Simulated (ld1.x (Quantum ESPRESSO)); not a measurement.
# Protactinium: generating and testing a TM potential, part 2 of 2

Task: generate the file, and judge it by its errors in other configurations, its logarithmic derivatives, its ghosts and its cutoff.

ld1.x (Quantum ESPRESSO) 7.5; LDA (PW92), scalar-relativistic. Earlier steps stand in the parts before.

## (3) Transferability test

Pa.test.in reads:

```
 &input
   title='Pa', zed=91., rel=1, dft='PW', iswitch=2,
   config='[Rn] 5f2 6d1 7s2 7p0'
 /
 &test
   file_pseudo='Pa.UPF', nconf=10,
   configts(1)='5f2 6s2 6p6 6d1 7s2 7p0',
   configts(2)='5f2 6s2 6p6 6d1 7s1 7p0',
   configts(3)='5f2 6s2 6p6 6d1 7s0 7p0',
   configts(4)='5f2 6s2 6p6 6d0 7s0 7p0',
   configts(5)='5f2 6s2 6p6 6d2 7s1 7p0',
   configts(6)='5f2 6s2 6p6 6d1 7s0 7p2',
   configts(7)='5f2 6s2 6p6 6d0 7s2 7p0',
   configts(8)='5f2 6s2 6p6 6d1 7s0 7p1',
   configts(9)='5f2 6s2 6p6 6d1 7s2 7p0', lsdts(9)=1,
   configts(10)='5f2 6s2 6p6 6d1 7s1 7p0', lsdts(10)=1
 /
```

Launch:

```
$ ld1.x < Pa.test.in > Pa.test.out
```

Pa.test.out, the pseudopotential blocks, each with the warnings that came before it:

```text
     Warning: n=1, l=0 expected 0 nodes, found 1
     ---------------------- Testing the pseudopotential ----------------------

     Pa
     scalar relativistic calculation

     atomic number is 91.00   valence charge is 13.00
     dft =PW   lsd =0 sic =0 latt =0  beta=0.20 tr2=1.0E-14
     mesh =1291 r(mesh) = 100.90107 xmin = -7.00 dx = 0.01250

     n l     nl             e AE (Ry)        e PS (Ry)    De AE-PS (Ry)
     4 3     5F   1( 2.00)       -0.18363       -0.18362       -0.00001
     1 0     6S   1( 2.00)       -3.37419       -3.37419       -0.00000
     2 1     6P   1( 6.00)       -1.65575       -1.65576        0.00001
     3 2     6D   1( 1.00)       -0.18387       -0.18387        0.00000
     2 0     7S   1( 2.00)       -0.31746       -0.29971       -0.01775  !
     3 1     7P   1( 0.00)       -0.09093       -0.08531       -0.00563  !

     eps = 1.4E-15  iter = 22

     Etot =  -54384.510512 Ry,  -27192.255256 Ha, -739938.960664 eV
     Etotps =   -85.897750 Ry,     -42.948875 Ha,   -1168.698430 eV

     Ekin =      33.103735 Ry,      16.551867 Ha,     450.399253 eV
     Encl =    -153.703336 Ry,     -76.851668 Ha,   -2091.240426 eV
     Ehrt =      71.210281 Ry,      35.605140 Ha,     968.865230 eV
     Ecxc =     -10.213818 Ry,      -5.106909 Ha,    -138.966069 eV
     Epseu=     -26.294612 Ry,     -13.147306 Ha,    -357.756418 eV

     ---------------------- End of pseudopotential test ----------------------

     ---------------------- Testing the pseudopotential ----------------------

     Pa
     scalar relativistic calculation

     atomic number is 91.00   valence charge is 13.00
     dft =PW   lsd =0 sic =0 latt =0  beta=0.20 tr2=1.0E-14
     mesh =1291 r(mesh) = 100.90107 xmin = -7.00 dx = 0.01250

     n l     nl             e AE (Ry)        e PS (Ry)    De AE-PS (Ry)
     4 3     5F   1( 2.00)       -0.62294       -0.61834       -0.00459
     1 0     6S   1( 2.00)       -3.81743       -3.81222       -0.00522  !
     2 1     6P   1( 6.00)       -2.09765       -2.09073       -0.00692  !
     3 2     6D   1( 1.00)       -0.58956       -0.58324       -0.00632  !
     2 0     7S   1( 1.00)       -0.69010       -0.66495       -0.02516  !
     3 1     7P   1( 0.00)       -0.39981       -0.38610       -0.01371  !

     eps = 2.4E-15  iter = 17

     Etot =  -54384.010726 Ry,  -27192.005363 Ha, -739932.160733 eV
     Etotps =   -85.419256 Ry,     -42.709628 Ha,   -1162.188188 eV
     dEtot_ae =       0.499786 Ry
     dEtot_ps =       0.478494 Ry,   Delta E=       0.021292 Ry

     Ekin =      33.244311 Ry,      16.622155 Ha,     452.311893 eV
     Encl =    -148.010169 Ry,     -74.005085 Ha,   -2013.780939 eV
     Ehrt =      65.821447 Ry,      32.910723 Ha,     895.546405 eV
     Ecxc =      -9.913007 Ry,      -4.956503 Ha,    -134.873327 eV
     Epseu=     -26.561838 Ry,     -13.280919 Ha,    -361.392219 eV

     ---------------------- End of pseudopotential test ----------------------

     ---------------------- Testing the pseudopotential ----------------------

     Pa
     scalar relativistic calculation

     atomic number is 91.00   valence charge is 13.00
     dft =PW   lsd =0 sic =0 latt =0  beta=0.20 tr2=1.0E-14
     mesh =1291 r(mesh) = 100.90107 xmin = -7.00 dx = 0.01250

     n l     nl             e AE (Ry)        e PS (Ry)    De AE-PS (Ry)
     4 3     5F   1( 2.00)       -1.12597       -1.12348       -0.00250
     1 0     6S   1( 2.00)       -4.32633       -4.32237       -0.00396
     2 1     6P   1( 6.00)       -2.60180       -2.59266       -0.00913  !
     3 2     6D   1( 1.00)       -1.04472       -1.03429       -0.01044  !
     2 0     7S   1( 0.00)       -1.09314       -1.06326       -0.02988  !
     3 1     7P   1( 0.00)       -0.73785       -0.71477       -0.02308  !

     eps = 1.2E-16  iter =  7

     Etot =  -54383.120593 Ry,  -27191.560297 Ha, -739920.049864 eV
     Etotps =   -84.556593 Ry,     -42.278297 Ha,   -1150.451061 eV
     dEtot_ae =       1.389918 Ry
     dEtot_ps =       1.341157 Ry,   Delta E=       0.048761 Ry

     Ekin =      33.321459 Ry,      16.660729 Ha,     453.361544 eV
     Encl =    -141.391844 Ry,     -70.695922 Ha,   -1923.734045 eV
     Ehrt =      60.031766 Ry,      30.015883 Ha,     816.773783 eV
     Ecxc =      -9.584282 Ry,      -4.792141 Ha,    -130.400795 eV
     Epseu=     -26.933692 Ry,     -13.466846 Ha,    -366.451548 eV

     ---------------------- End of pseudopotential test ----------------------

     ---------------------- Testing the pseudopotential ----------------------

     Pa
     scalar relativistic calculation

     atomic number is 91.00   valence charge is 13.00
     dft =PW   lsd =0 sic =0 latt =0  beta=0.20 tr2=1.0E-14
     mesh =1291 r(mesh) = 100.90107 xmin = -7.00 dx = 0.01250

     n l     nl             e AE (Ry)        e PS (Ry)    De AE-PS (Ry)
     4 3     5F   1( 2.00)       -1.80165       -1.79798       -0.00367
     1 0     6S   1( 2.00)       -5.01370       -5.00812       -0.00558  !
     2 1     6P   1( 6.00)       -3.26900       -3.25974       -0.00926  !
     3 2     6D   1( 0.00)       -1.62393       -1.61224       -0.01169  !
     2 0     7S   1( 0.00)       -1.58192       -1.55225       -0.02967  !
     3 1     7P   1( 0.00)       -1.14698       -1.11327       -0.03371  !

     eps = 5.3E-15  iter =  9

     Etot =  -54381.791255 Ry,  -27190.895628 Ha, -739901.963299 eV
     Etotps =   -83.237906 Ry,     -41.618953 Ha,   -1132.509403 eV
     dEtot_ae =       2.719256 Ry
     dEtot_ps =       2.659844 Ry,   Delta E=       0.059412 Ry

     Ekin =      32.687811 Ry,      16.343906 Ha,     444.740327 eV
     Encl =    -132.533872 Ry,     -66.266936 Ha,   -1803.215196 eV
     Ehrt =      52.851770 Ry,      26.425885 Ha,     719.084962 eV
     Ecxc =      -9.018543 Ry,      -4.509271 Ha,    -122.703527 eV
     Epseu=     -27.225072 Ry,     -13.612536 Ha,    -370.415969 eV

     ---------------------- End of pseudopotential test ----------------------

     ---------------------- Testing the pseudopotential ----------------------

     Pa
     scalar relativistic calculation

     atomic number is 91.00   valence charge is 13.00
     dft =PW   lsd =0 sic =0 latt =0  beta=0.20 tr2=1.0E-14
     mesh =1291 r(mesh) = 100.90107 xmin = -7.00 dx = 0.01250

     n l     nl             e AE (Ry)        e PS (Ry)    De AE-PS (Ry)
     4 3     5F   1( 2.00)       -0.12818       -0.12862        0.00043
     1 0     6S   1( 2.00)       -3.31391       -3.31462        0.00070
     2 1     6P   1( 6.00)       -1.59995       -1.59666       -0.00329
     3 2     6D   1( 2.00)       -0.15161       -0.14808       -0.00353
     2 0     7S   1( 1.00)       -0.29596       -0.27675       -0.01921  !
     3 1     7P   1( 0.00)       -0.08287       -0.07630       -0.00657  !

     eps = 6.4E-15  iter = 21

     Etot =  -54384.371425 Ry,  -27192.185712 Ha, -739937.068295 eV
     Etotps =   -85.775188 Ry,     -42.887594 Ha,   -1167.030885 eV
     dEtot_ae =       0.139087 Ry
     dEtot_ps =       0.122562 Ry,   Delta E=       0.016524 Ry

     Ekin =      33.397693 Ry,      16.698847 Ha,     454.398768 eV
     Encl =    -154.486376 Ry,     -77.243188 Ha,   -2101.894228 eV
     Ehrt =      71.911969 Ry,      35.955984 Ha,     978.412177 eV
     Ecxc =     -10.310180 Ry,      -5.155090 Ha,    -140.277146 eV
     Epseu=     -26.288294 Ry,     -13.144147 Ha,    -357.670456 eV

     ---------------------- End of pseudopotential test ----------------------

     Warning: n=4, l=3 expected 0 nodes, found 1
     ---------------------- Testing the pseudopotential ----------------------

     Pa
     scalar relativistic calculation

     atomic number is 91.00   valence charge is 13.00
     dft =PW   lsd =0 sic =0 latt =0  beta=0.20 tr2=1.0E-14
     mesh =1291 r(mesh) = 100.90107 xmin = -7.00 dx = 0.01250

     n l     nl             e AE (Ry)        e PS (Ry)    De AE-PS (Ry)
     4 3     5F   1( 2.00)       -0.36904       -0.38238        0.01334  !
     1 0     6S   1( 2.00)       -3.56550       -3.57792        0.01241  !
     2 1     6P   1( 6.00)       -1.84352       -1.85061        0.00709  !
     3 2     6D   1( 1.00)       -0.32937       -0.33218        0.00281
     2 0     7S   1( 0.00)       -0.43240       -0.41594       -0.01646  !
     3 1     7P   1( 2.00)       -0.17423       -0.16751       -0.00672  !

     eps = 7.5E-15  iter = 12

     Etot =  -54384.026986 Ry,  -27192.013493 Ha, -739932.381968 eV
     Etotps =   -85.436418 Ry,     -42.718209 Ha,   -1162.421684 eV
     dEtot_ae =       0.483525 Ry
     dEtot_ps =       0.461332 Ry,   Delta E=       0.022193 Ry

     Ekin =      33.584474 Ry,      16.792237 Ha,     456.940047 eV
     Encl =    -151.057385 Ry,     -75.528692 Ha,   -2055.240423 eV
     Ehrt =      68.835762 Ry,      34.417881 Ha,     936.558259 eV
     Ecxc =     -10.031115 Ry,      -5.015558 Ha,    -136.480278 eV
     Epseu=     -26.768154 Ry,     -13.384077 Ha,    -364.199289 eV

     ---------------------- End of pseudopotential test ----------------------

     ---------------------- Testing the pseudopotential ----------------------

     Pa
     scalar relativistic calculation

     atomic number is 91.00   valence charge is 13.00
     dft =PW   lsd =0 sic =0 latt =0  beta=0.20 tr2=1.0E-14
     mesh =1291 r(mesh) = 100.90107 xmin = -7.00 dx = 0.01250

     n l     nl             e AE (Ry)        e PS (Ry)    De AE-PS (Ry)
     4 3     5F   1( 2.00)       -0.71326       -0.70357       -0.00969  !
     1 0     6S   1( 2.00)       -3.91320       -3.90289       -0.01031  !
     2 1     6P   1( 6.00)       -2.18567       -2.17929       -0.00638  !
     3 2     6D   1( 0.00)       -0.64892       -0.64486       -0.00407
     2 0     7S   1( 2.00)       -0.73228       -0.70756       -0.02471  !
     3 1     7P   1( 0.00)       -0.42765       -0.41402       -0.01364  !

     eps = 3.0E-15  iter = 15

     Etot =  -54384.102727 Ry,  -27192.051363 Ha, -739933.412470 eV
     Etotps =   -85.491701 Ry,     -42.745850 Ha,   -1163.173847 eV
     dEtot_ae =       0.407785 Ry
     dEtot_ps =       0.406049 Ry,   Delta E=       0.001735 Ry

     Ekin =      32.810818 Ry,      16.405409 Ha,     446.413920 eV
     Encl =    -146.831733 Ry,     -73.415867 Ha,   -1997.747505 eV
     Ehrt =      64.797486 Ry,      32.398743 Ha,     881.614713 eV
     Ecxc =      -9.764716 Ry,      -4.882358 Ha,    -132.855728 eV
     Epseu=     -26.503556 Ry,     -13.251778 Ha,    -360.599248 eV

     ---------------------- End of pseudopotential test ----------------------

     ---------------------- Testing the pseudopotential ----------------------

     Pa
     scalar relativistic calculation

     atomic number is 91.00   valence charge is 13.00
     dft =PW   lsd =0 sic =0 latt =0  beta=0.20 tr2=1.0E-14
     mesh =1291 r(mesh) = 100.90107 xmin = -7.00 dx = 0.01250

     n l     nl             e AE (Ry)        e PS (Ry)    De AE-PS (Ry)
     4 3     5F   1( 2.00)       -0.71555       -0.72197        0.00642  !
     1 0     6S   1( 2.00)       -3.91319       -3.91849        0.00530  !
     2 1     6P   1( 6.00)       -2.19065       -2.19065       -0.00001
     3 2     6D   1( 1.00)       -0.66221       -0.65913       -0.00307
     2 0     7S   1( 0.00)       -0.74777       -0.72524       -0.02252  !
     3 1     7P   1( 1.00)       -0.45074       -0.43771       -0.01303  !

     eps = 1.2E-15  iter = 10

     Etot =  -54383.717831 Ry,  -27191.858916 Ha, -739928.175702 eV
     Etotps =   -85.136857 Ry,     -42.568428 Ha,   -1158.345949 eV
     dEtot_ae =       0.792680 Ry
     dEtot_ps =       0.760893 Ry,   Delta E=       0.031787 Ry

     Ekin =      33.489193 Ry,      16.744596 Ha,     455.643681 eV
     Encl =    -146.635299 Ry,     -73.317649 Ha,   -1995.074873 eV
     Ehrt =      64.639650 Ry,      32.319825 Ha,     879.467247 eV
     Ecxc =      -9.809208 Ry,      -4.904604 Ha,    -133.461078 eV
     Epseu=     -26.821193 Ry,     -13.410597 Ha,    -364.920926 eV

     ---------------------- End of pseudopotential test ----------------------

     ---------------------- Testing the pseudopotential ----------------------

     Pa
     scalar relativistic calculation

     atomic number is 91.00   valence charge is 13.00
     dft =PW   lsd =1 sic =0 latt =0  beta=0.20 tr2=1.0E-14
     mesh =1291 r(mesh) = 100.90107 xmin = -7.00 dx = 0.01250

     n l     nl             e AE (Ry)        e PS (Ry)    De AE-PS (Ry)
     4 3     5F   1( 2.00)       -0.21353       -0.24539        0.03187  !
     1 0     6S   1( 1.00)       -3.40646       -3.43164        0.02518  !
     2 1     6P   1( 3.00)       -1.68630       -1.69654        0.01024  !
     3 2     6D   1( 1.00)       -0.20448       -0.20527        0.00079
     2 0     7S   1( 1.00)       -0.33207       -0.31626       -0.01581  !
     3 1     7P   1( 0.00)       -0.09711       -0.09162       -0.00549  !
     4 3     5F   2( 0.00)       -0.13420       -0.07687       -0.05733  !
     1 0     6S   2( 1.00)       -3.32127       -3.27053       -0.05074  !
     2 1     6P   2( 3.00)       -1.60643       -1.58234       -0.02409  !
     3 2     6D   2( 0.00)       -0.15246       -0.14871       -0.00374
     2 0     7S   2( 1.00)       -0.29530       -0.27366       -0.02164  !
     3 1     7P   2( 0.00)       -0.08136       -0.07604       -0.00532  !

     eps = 2.5E-15  iter = 19

     Etot =  -54384.563202 Ry,  -27192.281601 Ha, -739939.677559 eV
     Etotps =   -85.996178 Ry,     -42.998089 Ha,   -1170.037610 eV
     dEtot_ae =      -0.052691 Ry
     dEtot_ps =      -0.098428 Ry,   Delta E=       0.045737 Ry

     Ekin =      33.498419 Ry,      16.749210 Ha,     455.769213 eV
     Encl =    -153.881153 Ry,     -76.940577 Ha,   -2093.659748 eV
     Ehrt =      71.364471 Ry,      35.682236 Ha,     970.963099 eV
     Ecxc =     -10.337857 Ry,      -5.168928 Ha,    -140.653707 eV
     Epseu=     -26.640059 Ry,     -13.320029 Ha,    -362.456467 eV

     ---------------------- End of pseudopotential test ----------------------

     ---------------------- Testing the pseudopotential ----------------------

     Pa
     scalar relativistic calculation

     atomic number is 91.00   valence charge is 13.00
     dft =PW   lsd =1 sic =0 latt =0  beta=0.20 tr2=1.0E-14
     mesh =1291 r(mesh) = 100.90107 xmin = -7.00 dx = 0.01250

     n l     nl             e AE (Ry)        e PS (Ry)    De AE-PS (Ry)
     4 3     5F   1( 2.00)       -0.65680       -0.68278        0.02598  !
     1 0     6S   1( 1.00)       -3.85199       -3.87044        0.01845  !
     2 1     6P   1( 3.00)       -2.13225       -2.13236        0.00011
     3 2     6D   1( 1.00)       -0.62380       -0.61551       -0.00829  !
     2 0     7S   1( 1.00)       -0.72166       -0.69727       -0.02440  !
     3 1     7P   1( 0.00)       -0.41992       -0.40507       -0.01486  !
     4 3     5F   2( 0.00)       -0.56637       -0.49525       -0.07112  !
     1 0     6S   2( 1.00)       -3.76036       -3.69717       -0.06319  !
     2 1     6P   2( 3.00)       -2.03996       -2.00548       -0.03448  !
     3 2     6D   2( 0.00)       -0.52933       -0.51696       -0.01237  !
     2 0     7S   2( 0.00)       -0.63132       -0.59891       -0.03242  !
     3 1     7P   2( 0.00)       -0.35730       -0.34195       -0.01535  !

     eps = 4.5E-15  iter = 14

     Etot =  -54384.100534 Ry,  -27192.050267 Ha, -739933.382632 eV
     Etotps =   -85.560248 Ry,     -42.780124 Ha,   -1164.106474 eV
     dEtot_ae =       0.409978 Ry
     dEtot_ps =       0.337503 Ry,   Delta E=       0.072475 Ry

     Ekin =      33.569885 Ry,      16.784942 Ha,     456.741552 eV
     Encl =    -148.243451 Ry,     -74.121726 Ha,   -2016.954908 eV
     Ehrt =      66.022963 Ry,      33.011481 Ha,     898.288171 eV
     Ecxc =     -10.082265 Ry,      -5.041133 Ha,    -137.176209 eV
     Epseu=     -26.827379 Ry,     -13.413689 Ha,    -365.005080 eV

     ---------------------- End of pseudopotential test ----------------------
```

The tests as a table, with energies relative to 5f2 6s2 6p6 6d1 7s2 7p0. Spin-polarised rows fill open shells by Hund's rule and count from the unpolarised reference. A star marks tests that logged a warning.

```tsv
valence configuration	charge	ΔE all-electron (eV)	error AE − PS (meV)
5f2 6s2 6p6 6d1 7s1 7p0	+1	6.800	+290
5f2 6s2 6p6 6d1 7s0 7p0	+2	18.911	+663
5f2 6s2 6p6 6d0 7s0 7p0	+3	36.997	+808
5f2 6s2 6p6 6d2 7s1 7p0	0	1.892	+225
5f2 6s2 6p6 6d1 7s0 7p2 *	0	6.579	+302
5f2 6s2 6p6 6d0 7s2 7p0	+1	5.548	+24
5f2 6s2 6p6 6d1 7s0 7p1	+1	10.785	+432
5f2 6s2 6p6 6d1 7s2 7p0 (spin-polarised)	0	-0.717	+622
5f2 6s2 6p6 6d1 7s1 7p0 (spin-polarised)	+1	5.578	+986
```

## (4) Logarithmic derivatives

Taken from the files of the generation run. The phase is arctan(r·u′/u) with u = r·R, unwrapped, with energies in Ry. A pole is an energy at which the radial function vanishes at the test radius. The pseudo phase is shifted by a multiple of π to meet the all-electron one at the reference energy. Levels narrower than the energy grid can be missing from the poles. The last column is the largest difference on the grid between −1 and +1 Ry.

| channel | radius (bohr) | reference (Ry) | poles AE | poles PS | window around the reference with phases within 0.05 rad (Ry) | largest difference near zero (rad) |
| --- | --- | --- | --- | --- | --- | --- |
| s | 4.52 | -3.37 | -3.37, 0.18, 3.19 | -3.37, 0.20, 2.54 | below -0.6 | 0.166 |
| p | 4.52 | -1.66 | -1.64, 0.94, 4.25 | -1.64, 1.02, 4.19 | below -0.2 | 0.124 |
| d | 4.52 | -0.18 | 0.01, 2.24 | 0.01, 2.31 | below 0.8 | 0.125 |
| f | 4.52 | -0.18 | -0.16, 1.58, 4.31 | -0.16, 1.80 | below 0.4 | 0.304 |

Phases (rad) along the scan:

| E (Ry) | f AE | f PS | p AE | p PS |
| --- | --- | --- | --- | --- |
| -5.00 | 1.474 | 1.474 | 1.468 | 1.468 |
| -4.48 | 1.469 | 1.469 | 1.462 | 1.462 |
| -3.96 | 1.463 | 1.463 | 1.454 | 1.454 |
| -3.44 | 1.455 | 1.455 | 1.445 | 1.445 |
| -2.92 | 1.446 | 1.446 | 1.432 | 1.432 |
| -2.40 | 1.434 | 1.434 | 1.415 | 1.415 |
| -1.88 | 1.419 | 1.419 | 1.380 | 1.380 |
| -1.36 | 1.395 | 1.396 | -1.771 | -1.770 |
| -0.84 | 1.357 | 1.357 | -1.854 | -1.852 |
| -0.32 | 1.239 | 1.241 | -2.128 | -2.108 |
| 0.20 | -1.985 | -1.971 | -4.162 | -4.065 |
| 0.72 | -3.561 | -3.257 | -4.649 | -4.626 |
| 1.24 | -4.589 | -4.525 | -4.779 | -4.758 |
| 1.76 | -4.760 | -4.704 | -4.912 | -4.872 |
| 2.28 | -4.927 | -4.806 | -5.517 | -5.227 |
| 2.80 | -6.404 | -4.969 | -7.527 | -7.425 |
| 3.32 | -7.669 | -6.387 | -7.744 | -7.733 |
| 3.84 | -7.798 | -7.631 | -7.817 | -7.818 |
| 4.36 | -7.859 | -7.769 | -7.863 | -7.870 |
| 4.88 | -7.913 | -7.827 | -7.904 | -7.926 |

## (5) Cutoff and ghost test in a Bessel basis

This step uses the generator's waves and projectors in a separate script. Basis: spherical Bessel functions vanishing at 20 bohr, q² up to the cutoff; potential fixed at the reference.

All-electron valence levels (Ry): 6s -3.3742, 7s -0.3175, 6p -1.6558, 7p -0.0909, 6d -0.1839, 5f -0.1836. The lowest levels of each channel (Ry) by cutoff; the last column sums, over occupied levels, occupation times the distance from the level at 400 Ry. A positive value at high cutoff is not a bound level.

| cutoff (Ry) | s #1 | s #2 | p #1 | p #2 | d #1 | f #1 | Σ f·Δε (mRy) |
| --- | --- | --- | --- | --- | --- | --- | --- |
| 8 | -3.2833 | -0.2989 | -1.5674 | -0.0824 | -0.1822 | 0.0949 | 1272.2 |
| 18 | -3.3679 | -0.2996 | -1.6338 | -0.0845 | -0.1839 | 0.0948 | 701.2 |
| 30 | -3.3725 | -0.2997 | -1.6523 | -0.0851 | -0.1839 | 0.0946 | 580.7 |
| 50 | -3.3741 | -0.2997 | -1.6554 | -0.0852 | -0.1839 | -0.0517 | 266.1 |
| 70 | -3.3742 | -0.2997 | -1.6557 | -0.0853 | -0.1839 | -0.1737 | 20.4 |
| 80 | -3.3742 | -0.2997 | -1.6557 | -0.0853 | -0.1839 | -0.1820 | 3.4 |
| 90 | -3.3742 | -0.2997 | -1.6557 | -0.0853 | -0.1839 | -0.1833 | 0.7 |
| 110 | -3.3742 | -0.2997 | -1.6558 | -0.0853 | -0.1839 | -0.1835 | 0.1 |
| 400 | -3.3742 | -0.2997 | -1.6558 | -0.0853 | -0.1839 | -0.1836 | 0.0 |

The sum stays within 10 mRy from 80 Ry and within 1 mRy from 90 Ry. The sum leaves out empty levels, which can need more. Ghost test: no level below the all-electron spectrum of its channel (s, p, d, f tested).

## (6) Summary of results

The summary covers parts 1 to 2.

| quantity | value |
| --- | --- |
| cutoffs for 10 and 1 mRy, occupied levels | 80 Ry and 90 Ry |
| bound ghosts | none found |
| largest miss of a reference level | 242 meV (7s) |
| largest test error (AE − PS), unpolarised tests | +808 meV, for 5f2 6s2 6p6 6d0 7s0 7p0 |
| largest phase difference near zero energy, channels read | 0.304 rad |

**Reading.** Already in the reference configuration the 7s level is off by 242 meV; it has no partial wave or projector of its own. The worst unpolarised test, 5f2 6s2 6p6 6d0 7s0 7p0, is off by 808 meV on 37.0 eV; by total energies transferability rates as poor. The potential is hard: the looser tolerance needs 80 Ry. The slowest occupied level is 5f: taken alone it needs 90 Ry to come within 1 mRy, against 45 Ry for 6p. The Bessel-basis test finds no level below the valence levels. Near zero energy the largest phase difference among the channels read is 0.30 rad, in the f channel.

Cost: the calculation behind this took 3.5 s on one thread of Intel Xeon 6975P-C. The machine was shared with other jobs.
